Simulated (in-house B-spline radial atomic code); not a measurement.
**Hs⁵⁶⁺: excited configurations in jj coupling**

How much energy does it take to promote electrons of Hs⁵⁶⁺ to other shells? Each configuration is solved by itself and compared with the reference.

Method: Dirac-Hartree-Fock, average of configuration, Fermi nucleus, basis-set limit. Code: in-house B-spline radial atomic code version 1.

**1. Starting point**

* element: hassium (Z = 108)
* charge: +56
* electrons: 52
* configuration: 1s2 2s2 2p6 3s2 3p6 3d10 4s2 4p6 4d10 4f-6
* Hamiltonian: Dirac-Coulomb
* nucleus: Fermi, rms radius 5.967 fm

In configurations, a minus sign after the shell means j = l − 1/2 and a plus sign j = l + 1/2; the count of electrons follows.

The configuration is taken from the isoelectronic series, and need not be the lowest at this charge.

Settings, as recorded:

```ini
Z = 108
electrons = 52.0
configuration = 1s2 2s2 2p6 3s2 3p6 3d10 4s2 4p6 4d10 4f-6
hamiltonian = dirac
method = hf
spin_polarised = False
nucleus = fermi
rms_radius = 5.966643181944908
mass_number = 269
atomic_mass = 269.133649
speed_of_light = 137.035999084
```

From the earlier run of the reference: total energy -40629.945436 hartree. Levels, eight at most:

| orbital | occupation | energy (eV) | <r> (bohr) |
| --- | --- | --- | --- |
| 3d3/2 | 4 | -8746.04 | 0.1088 |
| 3d5/2 | 6 | -8339.47 | 0.1145 |
| 4s1/2 | 2 | -5173.82 | 0.2365 |
| 4p1/2 | 2 | -4954.53 | 0.2317 |
| 4p3/2 | 4 | -4269.33 | 0.2663 |
| 4d3/2 | 4 | -3937.83 | 0.2549 |
| 4d5/2 | 6 | -3793.56 | 0.2649 |
| 4f5/2 | 6 | -3396.99 | 0.2388 |

**2. Configuration 1s2 2s2 2p6 3s2 3p6 3d10 4s2 4p6 4d-3 4d+6 4f-5 4f+1 8p+1**

Changes to the settings of step 1:

```diff
@@ -2,3 +2,3 @@
 electrons = 52.0
-configuration = 1s2 2s2 2p6 3s2 3p6 3d10 4s2 4p6 4d10 4f-6
+configuration = 1s2 2s2 2p6 3s2 3p6 3d10 4s2 4p6 4d-3 4d+6 4f-5 4f+1 8p+1
 hamiltonian = dirac
```

From the run's result record (rounded, not every field):

```text
{
  "status": "converged",
  "iterations": 8,
  "energy [hartree]": {"total": -40514.333036, "kinetic": 56318.5570147, "nuclear": -104904.00252, "coulomb": 8575.04290593, "exact_exchange": -503.930436653},
  "breit [hartree]": {"gaunt": 74.89143, "retardation": -7.560452, "frequency_dependence": -2.162195},
  "qed [hartree]": {"self_energy": 71.32645, "uehling": -23.67189, "wichmann_kroll": 1.462403},
  "recoil [hartree]": 0.04328066,
  "total_with_corrections [hartree]": -40400.0040085,
  "orbitals [hartree, bohr; first row names the columns]": [
    ["name", "occ", "eps", "<r>"],
    ["1s1/2", 2.0, -6518.3302, 0.010518],
    ["2s1/2", 2.0, -1393.4118, 0.043162],
    ["2p1/2", 2.0, -1355.2685, 0.033909],
    ["2p3/2", 4.0, -1030.2508, 0.046535],
    ["3s1/2", 2.0, -447.94198, 0.11322],
    ["3p1/2", 2.0, -430.43441, 0.10516],
    ["3p3/2", 4.0, -350.62768, 0.12693],
    ["3d3/2", 4.0, -324.33706, 0.10873],
    ["3d5/2", 6.0, -309.69481, 0.11443],
    ["4s1/2", 2.0, -192.51866, 0.23591],
    ["4p1/2", 2.0, -184.17373, 0.231],
    ["4p3/2", 4.0, -159.20078, 0.26533],
    ["4d3/2", 3.0, -146.88102, 0.25376],
    ["4d5/2", 6.0, -141.83983, 0.26348],
    ["4f5/2", 5.0, -127.08514, 0.2373],
    ["4f7/2", 1.0, -125.61278, 0.24166],
    ["8p3/2", 1.0, -30.507167, 1.3871]
  ],
  "sum_r [bohr^k]": {"-1": 971.9394, "1": 9.57983, "2": 4.094108},
  "energy_minus_base [hartree]": 115.6124,
  "energy_minus_base_with_corrections [hartree]": 115.396268
}
```

Wall time 1.4 s (1 thread, shared host).

energy_minus_base is the energy less that of the reference run.

**3. 1s2 2s2 2p6 3s2 3p6 3d10 4s2 4p6 4d-4 4d+5 4f-1 4f+5 5g-1**

Changes to the settings of step 2:

```diff
@@ -2,3 +2,3 @@
 electrons = 52.0
-configuration = 1s2 2s2 2p6 3s2 3p6 3d10 4s2 4p6 4d-3 4d+6 4f-5 4f+1 8p+1
+configuration = 1s2 2s2 2p6 3s2 3p6 3d10 4s2 4p6 4d-4 4d+5 4f-1 4f+5 5g-1
 hamiltonian = dirac
```

Results of the run:

```text
{
  "status": "converged",
  "iterations": 8,
  "energy [hartree]": {"total": -40550.520507, "kinetic": 56352.5538775, "nuclear": -105042.790503, "coulomb": 8642.10947066, "exact_exchange": -502.393351997},
  "breit [hartree]": {"gaunt": 74.78208, "retardation": -7.556964, "frequency_dependence": -2.158883},
  "qed [hartree]": {"self_energy": 71.33026, "uehling": -23.67197, "wichmann_kroll": 1.462404},
  "recoil [hartree]": 0.04337093,
  "total_with_corrections [hartree]": -40436.2902035,
  "orbitals [hartree, bohr; first row names the columns]": [
    ["name", "occ", "eps", "<r>"],
    ["1s1/2", 2.0, -6517.0397, 0.010518],
    ["2s1/2", 2.0, -1392.1347, 0.043162],
    ["2p1/2", 2.0, -1354.0542, 0.033911],
    ["2p3/2", 4.0, -1028.93, 0.046536],
    ["3s1/2", 2.0, -446.61527, 0.11321],
    ["3p1/2", 2.0, -428.89532, 0.10508],
    ["3p3/2", 4.0, -349.44033, 0.12694],
    ["3d3/2", 4.0, -322.59763, 0.10836],
    ["3d5/2", 6.0, -308.68467, 0.11468],
    ["4s1/2", 2.0, -191.10813, 0.23597],
    ["4p1/2", 2.0, -182.66111, 0.23118],
    ["4p3/2", 4.0, -157.83159, 0.26546],
    ["4d3/2", 4.0, -144.88658, 0.25458],
    ["4d5/2", 5.0, -140.84811, 0.26324],
    ["4f5/2", 1.0, -125.6277, 0.23786],
    ["4f7/2", 5.0, -124.28188, 0.24162],
    ["5g7/2", 1.0, -67.657541, 0.44435]
  ],
  "sum_r [bohr^k]": {"-1": 973.2245, "1": 8.648164, "2": 2.171147},
  "energy_minus_base [hartree]": 79.424929,
  "energy_minus_base_with_corrections [hartree]": 79.1100734
}
```

Run time: 0.78 s. Hardware: 1 thread, shared host.

**4. Run with 1s2 2s2 2p6 3s2 3p6 3d10 4s2 4p6 4d10 4f-4 4f+1 7s1**

Changes to the settings of step 3:

```diff
@@ -2,3 +2,3 @@
 electrons = 52.0
-configuration = 1s2 2s2 2p6 3s2 3p6 3d10 4s2 4p6 4d-4 4d+5 4f-1 4f+5 5g-1
+configuration = 1s2 2s2 2p6 3s2 3p6 3d10 4s2 4p6 4d10 4f-4 4f+1 7s1
 hamiltonian = dirac
```

Results of the run:

```text
{
  "status": "converged",
  "iterations": 8,
  "energy [hartree]": {"total": -40548.7544634, "kinetic": 56372.551417, "nuclear": -105008.697888, "coulomb": 8592.98510945, "exact_exchange": -505.593102249},
  "breit [hartree]": {"gaunt": 75.03267, "retardation": -7.577766, "frequency_dependence": -2.158611},
  "qed [hartree]": {"self_energy": 71.36242, "uehling": -23.68461, "wichmann_kroll": 1.463107},
  "recoil [hartree]": 0.04334446,
  "total_with_corrections [hartree]": -40434.2739073,
  "orbitals [hartree, bohr; first row names the columns]": [
    ["name", "occ", "eps", "<r>"],
    ["1s1/2", 2.0, -6517.4622, 0.010518],
    ["2s1/2", 2.0, -1392.7549, 0.043168],
    ["2p1/2", 2.0, -1354.5868, 0.033916],
    ["2p3/2", 4.0, -1029.5908, 0.046545],
    ["3s1/2", 2.0, -447.71232, 0.11324],
    ["3p1/2", 2.0, -430.14631, 0.10518],
    ["3p3/2", 4.0, -350.4163, 0.12696],
    ["3d3/2", 4.0, -324.05839, 0.10859],
    ["3d5/2", 6.0, -309.4573, 0.11448],
    ["4s1/2", 2.0, -192.36136, 0.23584],
    ["4p1/2", 2.0, -184.14979, 0.23097],
    ["4p3/2", 4.0, -158.97922, 0.26525],
    ["4d3/2", 4.0, -146.50855, 0.2539],
    ["4d5/2", 6.0, -141.58672, 0.26339],
    ["4f5/2", 4.0, -126.99379, 0.23722],
    ["4f7/2", 1.0, -125.41918, 0.24144],
    ["7s1/2", 1.0, -45.143649, 0.94991]
  ],
  "sum_r [bohr^k]": {"-1": 972.9092, "1": 9.158078, "2": 2.962568},
  "energy_minus_base [hartree]": 81.1909726,
  "energy_minus_base_with_corrections [hartree]": 81.1263696
}
```

Run time: 0.72 s. Hardware: 1 thread, shared host.

**5. Run with 1s2 2s2 2p6 3s2 3p6 3d10 4s2 4p6 4d10 4f-1 4f+4 6p+1**

Changes to the settings of step 4:

```diff
@@ -2,3 +2,3 @@
 electrons = 52.0
-configuration = 1s2 2s2 2p6 3s2 3p6 3d10 4s2 4p6 4d10 4f-4 4f+1 7s1
+configuration = 1s2 2s2 2p6 3s2 3p6 3d10 4s2 4p6 4d10 4f-1 4f+4 6p+1
 hamiltonian = dirac
```

Results of the run:

```text
{
  "status": "converged",
  "iterations": 8,
  "energy [hartree]": {"total": -40557.5814514, "kinetic": 56365.4304145, "nuclear": -105022.163674, "coulomb": 8603.42953248, "exact_exchange": -504.277724645},
  "breit [hartree]": {"gaunt": 74.94287, "retardation": -7.584047, "frequency_dependence": -2.168715},
  "qed [hartree]": {"self_energy": 71.34801, "uehling": -23.67075, "wichmann_kroll": 1.462348},
  "recoil [hartree]": 0.04335699,
  "total_with_corrections [hartree]": -40443.2083873,
  "orbitals [hartree, bohr; first row names the columns]": [
    ["name", "occ", "eps", "<r>"],
    ["1s1/2", 2.0, -6517.2397, 0.010518],
    ["2s1/2", 2.0, -1392.5531, 0.043169],
    ["2p1/2", 2.0, -1354.373, 0.033916],
    ["2p3/2", 4.0, -1029.4138, 0.046546],
    ["3s1/2", 2.0, -447.51055, 0.11324],
    ["3p1/2", 2.0, -429.75659, 0.10512],
    ["3p3/2", 4.0, -350.35103, 0.12698],
    ["3d3/2", 4.0, -323.45838, 0.10843],
    ["3d5/2", 6.0, -309.55158, 0.11457],
    ["4s1/2", 2.0, -192.09602, 0.23582],
    ["4p1/2", 2.0, -183.58673, 0.23101],
    ["4p3/2", 4.0, -158.83682, 0.26512],
    ["4d3/2", 4.0, -145.73781, 0.25422],
    ["4d5/2", 6.0, -141.63883, 0.26309],
    ["4f5/2", 1.0, -126.53142, 0.23728],
    ["4f7/2", 4.0, -125.30313, 0.24128],
    ["6p3/2", 1.0, -58.12024, 0.7232]
  ],
  "sum_r [bohr^k]": {"-1": 973.0335, "1": 8.942372, "2": 2.547268},
  "energy_minus_base [hartree]": 72.3639847,
  "energy_minus_base_with_corrections [hartree]": 72.1918895
}
```

Run time: 0.72 s. Hardware: 1 thread, shared host.

**6. Run with 1s2 2s2 2p6 3s2 3p6 3d10 4s2 4p6 4d-3 4d+6 4f-5 4f+1 7d-1**

Changes to the settings of step 5:

```diff
@@ -2,3 +2,3 @@
 electrons = 52.0
-configuration = 1s2 2s2 2p6 3s2 3p6 3d10 4s2 4p6 4d10 4f-1 4f+4 6p+1
+configuration = 1s2 2s2 2p6 3s2 3p6 3d10 4s2 4p6 4d-3 4d+6 4f-5 4f+1 7d-1
 hamiltonian = dirac
```

Results of the run:

```text
{
  "status": "converged",
  "iterations": 8,
  "energy [hartree]": {"total": -40522.9378031, "kinetic": 56327.464156, "nuclear": -104936.277958, "coulomb": 8589.86750563, "exact_exchange": -503.991506706},
  "breit [hartree]": {"gaunt": 74.89542, "retardation": -7.560188, "frequency_dependence": -2.159268},
  "qed [hartree]": {"self_energy": 71.32162, "uehling": -23.67167, "wichmann_kroll": 1.462384},
  "recoil [hartree]": 0.04328343,
  "total_with_corrections [hartree]": -40408.6062222,
  "orbitals [hartree, bohr; first row names the columns]": [
    ["name", "occ", "eps", "<r>"],
    ["1s1/2", 2.0, -6518.0218, 0.010518],
    ["2s1/2", 2.0, -1393.0896, 0.043162],
    ["2p1/2", 2.0, -1354.9559, 0.033909],
    ["2p3/2", 4.0, -1029.9237, 0.046535],
    ["3s1/2", 2.0, -447.63992, 0.11323],
    ["3p1/2", 2.0, -430.13356, 0.10517],
    ["3p3/2", 4.0, -350.32748, 0.12694],
    ["3d3/2", 4.0, -324.04132, 0.10873],
    ["3d5/2", 6.0, -309.39144, 0.11444],
    ["4s1/2", 2.0, -192.24513, 0.23594],
    ["4p1/2", 2.0, -183.90523, 0.23102],
    ["4p3/2", 4.0, -158.93141, 0.26538],
    ["4d3/2", 3.0, -146.62169, 0.25378],
    ["4d5/2", 6.0, -141.5718, 0.26353],
    ["4f5/2", 5.0, -126.81705, 0.23735],
    ["4f7/2", 1.0, -125.34185, 0.24172],
    ["7d3/2", 1.0, -39.112442, 1.0447]
  ],
  "sum_r [bohr^k]": {"-1": 972.2383, "1": 9.238485, "2": 3.172911},
  "energy_minus_base [hartree]": 107.007633,
  "energy_minus_base_with_corrections [hartree]": 106.794055
}
```

It took 0.75 s on 1 thread, shared host.

**7. Configuration 1s2 2s2 2p6 3s2 3p6 3d10 4s2 4p6 4d10 4f-5 4f+1**

Changes to the settings of step 6:

```diff
@@ -2,3 +2,3 @@
 electrons = 52.0
-configuration = 1s2 2s2 2p6 3s2 3p6 3d10 4s2 4p6 4d-3 4d+6 4f-5 4f+1 7d-1
+configuration = 1s2 2s2 2p6 3s2 3p6 3d10 4s2 4p6 4d10 4f-5 4f+1
 hamiltonian = dirac
```

Results of the run:

```text
{
  "status": "converged",
  "iterations": 8,
  "energy [hartree]": {"total": -40628.295445, "kinetic": 56438.6119041, "nuclear": -105279.894047, "coulomb": 8724.57021921, "exact_exchange": -511.583520799},
  "breit [hartree]": {"gaunt": 75.08158, "retardation": -7.583331, "frequency_dependence": -2.157264},
  "qed [hartree]": {"self_energy": 71.30916, "uehling": -23.66785, "wichmann_kroll": 1.462151},
  "recoil [hartree]": 0.04328697,
  "total_with_corrections [hartree]": -40513.8077167,
  "orbitals [hartree, bohr; first row names the columns]": [
    ["name", "occ", "eps", "<r>"],
    ["1s1/2", 2.0, -6514.7996, 0.010518],
    ["2s1/2", 2.0, -1389.9489, 0.043166],
    ["2p1/2", 2.0, -1351.8224, 0.033914],
    ["2p3/2", 4.0, -1026.7802, 0.046542],
    ["3s1/2", 2.0, -444.8904, 0.11328],
    ["3p1/2", 2.0, -427.36363, 0.10522],
    ["3p3/2", 4.0, -347.63876, 0.12703],
    ["3d3/2", 4.0, -321.34385, 0.1087],
    ["3d5/2", 6.0, -306.62878, 0.11455],
    ["4s1/2", 2.0, -190.16169, 0.23652],
    ["4p1/2", 2.0, -182.004, 0.23167],
    ["4p3/2", 4.0, -156.95537, 0.26629],
    ["4d3/2", 4.0, -144.56922, 0.25501],
    ["4d5/2", 6.0, -139.53892, 0.26473],
    ["4f5/2", 5.0, -124.79809, 0.23876],
    ["4f7/2", 1.0, -123.18114, 0.24309]
  ],
  "sum_r [bohr^k]": {"-1": 975.4198, "1": 8.475412, "2": 2.038086},
  "energy_minus_base [hartree]": 1.64999107,
  "energy_minus_base_with_corrections [hartree]": 1.59256024
}
```

It took 0.62 s on 1 thread, shared host.

**8. The excitation energies**

| net move | configuration | energy above the reference (eV) | with Breit, QED, recoil (eV) | largest <r> (bohr) |
| --- | --- | --- | --- | --- |
| 4f5/2 → 4f7/2 | 1s2 2s2 2p6 3s2 3p6 3d10 4s2 4p6 4d10 4f-5 4f+1 | 44.899 | 43.336 | 0.266 |
| 5×4f5/2 → 4×4f7/2, 6p3/2 | 1s2 2s2 2p6 3s2 3p6 3d10 4s2 4p6 4d10 4f-1 4f+4 6p+1 | 1969.12 | 1964.44 | 0.723 |
| 4d5/2, 5×4f5/2 → 5×4f7/2, 5g7/2 | 1s2 2s2 2p6 3s2 3p6 3d10 4s2 4p6 4d-4 4d+5 4f-1 4f+5 5g-1 | 2161.26 | 2152.69 | 0.444 |
| 2×4f5/2 → 4f7/2, 7s | 1s2 2s2 2p6 3s2 3p6 3d10 4s2 4p6 4d10 4f-4 4f+1 7s1 | 2209.32 | 2207.56 | 0.950 |
| 4d3/2, 4f5/2 → 4f7/2, 7d3/2 | 1s2 2s2 2p6 3s2 3p6 3d10 4s2 4p6 4d-3 4d+6 4f-5 4f+1 7d-1 | 2911.83 | 2906.01 | 1.04 |
| 4d3/2, 4f5/2 → 4f7/2, 8p3/2 | 1s2 2s2 2p6 3s2 3p6 3d10 4s2 4p6 4d-3 4d+6 4f-5 4f+1 8p+1 | 3145.97 | 3140.09 | 1.39 |

What this shows: The lowest of them is 4f5/2 → 4f7/2 at 44.899 eV and the highest 4d3/2, 4f5/2 → 4f7/2, 8p3/2 at 3145.97 eV. Two partly filled shells share a symmetry and can mix in the average, which may lower the energy, for: 4d3/2, 4f5/2 → 4f7/2, 7d3/2. These are averages over configurations, without correlation, not spectroscopic levels.
